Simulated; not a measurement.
# TaZn2B3: a trial structure relaxed, part 2 of 2

Aim: relax a trial structure of TaZn2B3 and see where it ends.

DFT PBE, scalar-relativistic, plane waves, PAW. Earlier steps stand in the parts before.

## (4) Relaxation on the finer mesh

The end of the coarse run is made exact in the group found at a tolerance of 0.06 Å and reduced to its primitive cell.

input.yaml reads:

```yaml
crystal:
  lattice:
    - [3.5147194904, 0.0, 0.0]
    - [0.0, 3.5147194904, 0.0]
    - [0.0, 0.0, 8.525300307]
  atoms:
    - { symbol: Ta, position: [0.5, 0.5, 0.5] }
    - { symbol: Zn, position: [0.5, 0.5, 0.0] }
    - { symbol: Zn, position: [0.0, 0.0, 0.5] }
    - { symbol: B, position: [0.5, 0.5, 0.2408921029] }
    - { symbol: B, position: [0.5, 0.5, 0.7591078971] }
    - { symbol: B, position: [0.0, 0.0, 0.0] }
basis:
  ecutwfc: 420
kpoints:
  mp_grid: { grid: [10, 10, 6] }
hamiltonian:
  xc: pbe
scf:
  occupations: { method: gaussian, width: 0.1 }
output:
  forces: true
  stress: true
  eigenvalues: true
relax:
  adjacent_minimum: "off"
  f_tol: 0.01
  max_steps: 80
  cell: { stress_tol: 0.05 }
```

On the command line:

```sh
$ dft run input.yaml --threads 1 --pin off --max-ram 2560MiB --backend cpu --events-out ev --progress --plain --runs-dir out
```

Output, cut to the lines that bear on the results:

```text
Warning: RAYON_NUM_THREADS=1 ignored (pool sized by the plan → 1); use --threads N
[...]
Pseudopotentials: kind: paw
Pseudopotential: Ta, paw, valence charge 13, recommended cutoff 420 eV (normal), Ta.paw
Pseudopotential: Zn, paw, valence charge 12, recommended cutoff 420 eV (normal), Zn.paw
Pseudopotential: B, paw, valence charge 3, recommended cutoff 420 eV (normal), B.paw
Functional definition: PBE
[...]
Crystal: 6 atoms, lattice volume = 105.315 Å³
Basis set: ecut = 420 eV, 2081 PW (Γ), exchange–correlation on 48×48×120 points (8 copies of the dense FFT grid, shifted against one another)
Bands: 29, of which v1, the nominal top of the filled ones, is band 23 counted from 1 (22 counted from 0)
Symmetry: 16 space group operations
Space group: P4/mmm (ITA 123), of the structure as read, at distance tolerance 4.7e-5 Å
k-points: 84 of 600
[...]
--- Stress (GPa, compression-positive) ---
        0.026165       0.000000       0.000000
        0.000000       0.026165       0.000000
        0.000000       0.000000      -0.009061
  P = ⅓ Tr σ = 0.0144 GPa (0.144 kbar)
--- Band table (eV; the first three rows and the last of 84) ---
[...]
--- Relaxed structure (2 steps of the walk, 2 accepted, 1 SCFs on fresh bases) ---
  F+E_penalty+E_count = -17026.84518487 eV   max|allowed force component| = 2.203e-3 eV/Å   (the final SCF, on the basis selected at the relaxed cell)
  cell:  # Å, volume = 105.5884 Å³
    - [3.5217516441730505, 1.433400264144493e-34, 0.0]
    - [1.433400264144493e-34, 3.5217516441730505, 0.0]
    - [0.0, 0.0, 8.51331247351235]
  atoms:
    - { symbol: Ta, position: [0.5, 0.5, 0.5] }
    - { symbol: Zn, position: [0.5, 0.5, 0.0] }
    - { symbol: Zn, position: [3.03233742452729e-37, 3.3890830038834423e-37, 0.5] }
    - { symbol: B, position: [0.5, 0.5, 0.24121915892875764] }
    - { symbol: B, position: [0.5, 0.5, 0.7587808410712426] }
    - { symbol: B, position: [-2.4793817765252553e-36, 1.2486095277465312e-37, 0.0] }
```

It took 67 s on 1 thread of Arm Neoverse V1, shared host; peak memory 0.5 GiB.

Relaxation path:

| step | energy from step 1 (eV/cell) | largest force component (eV/Å) | pressure (GPa) | volume (Å³) |
| --- | --- | --- | --- | --- |
| 1 | 0.0000 | 0.0485 | 0.13 | 105.32 |
| 2 | -0.0007 | 0.0022 | 0.01 | 105.59 |
| 3 | -0.0009 | 0.0022 | 0.01 | 105.59 |

Step 1 is the start. Step 3 repeats the geometry before it on a plane-wave basis chosen anew for that cell, so its energy need not be comparable with the rows above.

|  | before | after | change |
| --- | --- | --- | --- |
| a (Å) | 3.515 | 3.522 | +0.2 % |
| b (Å) | 3.515 | 3.522 | +0.2 % |
| c (Å) | 8.525 | 8.513 | -0.1 % |
| volume (Å³/atom) | 17.55 | 17.60 | +0.3 % |
| shortest distance (Å) | 2.054 | 2.054 | 0.0 % |
| space group (0.01 Å) | P4/mmm | P4/mmm | same |

The run keeps the 16 symmetry operations of the start, so it could not have lowered the symmetry.

## (5) A run with other settings

input.yaml reads:

```yaml
crystal:
  lattice:
    - [3.5217516442, 0.0, 0.0]
    - [0.0, 3.5217516442, 0.0]
    - [0.0, 0.0, 8.5133124735]
  atoms:
    - { symbol: Ta, position: [0.5, 0.5, 0.5] }
    - { symbol: Zn, position: [0.5, 0.5, 0.0] }
    - { symbol: Zn, position: [0.0, 0.0, 0.5] }
    - { symbol: B, position: [0.5, 0.5, 0.2412191589] }
    - { symbol: B, position: [0.5, 0.5, 0.7587808411] }
    - { symbol: B, position: [0.0, 0.0, 0.0] }
basis:
  ecutwfc: 420
kpoints:
  mp_grid: { grid: [10, 10, 6] }
hamiltonian:
  xc: pbe
scf:
  occupations: { method: gaussian, width: 0.1 }
  convergence: { dr2_threshold: 1.0e-20 }
  max_iter: 75
output:
  forces: true
  eigenvalues: true
  stress: true
```

On the command line:

```sh
$ dft run input.yaml --threads 1 --pin off --max-ram 2560MiB --backend cpu --events-out ev --progress --plain --runs-dir out
```

Output, cut to the lines that bear on the results:

```text
Warning: RAYON_NUM_THREADS=1 ignored (pool sized by the plan → 1); use --threads N
[...]
Pseudopotentials: kind: paw
Pseudopotential: Ta, paw, valence charge 13, recommended cutoff 420 eV (normal), Ta.paw
Pseudopotential: Zn, paw, valence charge 12, recommended cutoff 420 eV (normal), Zn.paw
Pseudopotential: B, paw, valence charge 3, recommended cutoff 420 eV (normal), B.paw
Functional definition: PBE
[...]
Crystal: 6 atoms, lattice volume = 105.588 Å³
Basis set: ecut = 420 eV, 2065 PW (Γ), exchange–correlation on 48×48×120 points (8 copies of the dense FFT grid, shifted against one another)
Bands: 29, of which v1, the nominal top of the filled ones, is band 23 counted from 1 (22 counted from 0)
Symmetry: 16 space group operations
Space group: P4/mmm (ITA 123), of the structure as read, at distance tolerance 4.7e-5 Å
k-points: 84 of 600
[...]
SCF converged after 24 iterations
Free energy (F): -17026.845185 eV
[...]
E sigma→0 (E₀):  -17026.830617 eV
Entropy (-TS):   -0.029136 eV (-4.856 meV/atom)
Fermi energy:    6.563469 eV
[...]
--- Forces (eV/Å), atoms counted from 1 ---
  atom   1  Ta     0.00000000     0.00000000     0.00000000
  atom   2  Zn     0.00000000     0.00000000     0.00000000
  atom   3  Zn     0.00000000    -0.00000000     0.00000000
  atom   4  B      0.00000000     0.00000000    -0.00220312
  atom   5  B      0.00000000     0.00000000     0.00220312
  atom   6  B     -0.00000000     0.00000000     0.00000000
[...]
--- Stress (GPa, compression-positive) ---
        0.026164       0.000000       0.000000
        0.000000       0.026164       0.000000
        0.000000       0.000000      -0.009071
  P = ⅓ Tr σ = 0.0144 GPa (0.144 kbar)
--- Band table (eV; the first three rows and the last of 84) ---
[...]
```

Wall time 43 s (1 thread of Arm Neoverse V1, shared host); peak memory 0.48 GiB.

## (6) Checking the result

The program finished normally. Convergence says nothing about whether the input makes sense.

Look at the input: scf.convergence.dr2_threshold is 1.0e-20. What could go wrong: threshold needlessly tight. Here it did no harm, as the sound run's energy shows (within 1 meV an atom).

The way back: delete scf.convergence.dr2_threshold (the default then holds).

```tsv
run	ending	energy change	pressure (GPa)	gap (eV)	force (eV/Å)	cycles	time
step 4	converged	0	0.0	0.00	0.00	-	67 s
altered	converged	0.0 meV/atom	0.0	0.00	0.00	24	43 s
```

The changed convergence setting doesn't alter the result here (within 0.5 meV/atom).

## (7) Summary of results

This closing draws on all 2 parts. Changes of volume or cell count from the first structure of part 1.

| quantity | value |
| --- | --- |
| symmetry at the end (tolerance 0.05 Å) | space group P4/mmm (No. 123) |
| conventional cell | a = 3.522 Å, b = 3.522 Å, c = 8.513 Å, α = 90.00°, β = 90.00°, γ = 90.00° |
| volume | 17.60 Å³/atom |
| energy over the elements | +1.87 eV/atom |
| gap on the mesh | none (metal) |

In words: The space group P4/mmm (No. 123) is kept, and the volume per atom grows by 24.6 % from the first guess. The formation energy is positive, so the separate elements lie lower. No finished test with a distortion of lower symmetry is shown, so the end may be a saddle point. Spin-orbit coupling is left out for Ta. Where forces pass 15 eV/Å atoms stand far too close, the PAW spheres overlap strongly and those numbers are rough.
